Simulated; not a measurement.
# C₂H₄CuNO: structure and electronic state

Computed with an electronic-structure code, Gaussian basis. Level: RKS PBE0-D4/def2-TZVP.

The runs, in order: relaxation at PBE0-D4/def2-SVP; a search for the lowest solution at PBE0-D4/def2-SVP; a single point at PBE0-D4/def2-TZVP.

## 1. The starting structure

9 atoms, charge 0, spin multiplicity 1.

Atoms are counted from 1 here; the program's logs count them from 0.

Bond lengths: C1–C2 1.428 Å, C1–N4 1.155 Å, C2–H6 1.090 Å, C2–H7 1.090 Å, C2–H8 1.090 Å, Cu3–N4 1.680 Å, Cu3–O5 1.698 Å, O5–H9 0.956 Å. Angles: C2–C1–N4 179.9°, C1–C2–H6 109.5°, C1–C2–H7 109.9°, C1–C2–H8 109.8°, H6–C2–H7 109.2°, H6–C2–H8 109.2°, H7–C2–H8 109.2°, N4–Cu3–O5 175.7°, C1–N4–Cu3 179.1°, Cu3–O5–H9 115.3°.

As a file:

```xyz
9

C    -0.0363    0.0784    0.7430
C    -0.0519    0.0849    2.1705
Cu   -0.0009    0.0364   -2.0916
N    -0.0220    0.0716   -0.4116
O    -0.0371    0.1146   -3.7869
H    -0.5866    0.9662    2.5250
H     0.9692    0.1073    2.5524
H    -0.5537   -0.8106    2.5385
H     0.3192   -0.6488   -4.2392
```

No spin-orbit coupling is included.

The start is a GFN2-xTB geometry.

## 2. Optimising with PBE0-D4/def2-SVP

in.yaml reads:

```yaml
crystal:
  periodic: [false, false, false]
  atoms:
    - {symbol: C, position_ang: [-0.036310, 0.078360, 0.743010]}
    - {symbol: C, position_ang: [-0.051920, 0.084920, 2.170510]}
    - {symbol: Cu, position_ang: [-0.000880, 0.036410, -2.091560]}
    - {symbol: N, position_ang: [-0.021980, 0.071630, -0.411630]}
    - {symbol: O, position_ang: [-0.037090, 0.114570, -3.786940]}
    - {symbol: H, position_ang: [-0.586570, 0.966190, 2.525020]}
    - {symbol: H, position_ang: [0.969190, 0.107300, 2.552370]}
    - {symbol: H, position_ang: [-0.553670, -0.810630, 2.538450]}
    - {symbol: H, position_ang: [0.319230, -0.648750, -4.239220]}
basis:
  gaussian: {orbitals: def2-SVP}
hamiltonian: {xc: pbe0, dispersion: d4}
scf: {omitted_lower_state_checks: [starts]}
output: {orbitals: {seedname: orbitals}}
relax: {f_tol: 0.02, max_steps: 100}
```

Started as:

```console
$ dft run in.yaml --threads 2 --pin off --events-out ev --progress --plain --max-ram 4352MiB
```

**Question.** How long does this run take on 2 threads of Intel Xeon 6975P-C, shared host, and how much memory does it need?

About 14 s, with a peak of 0.27 GiB.
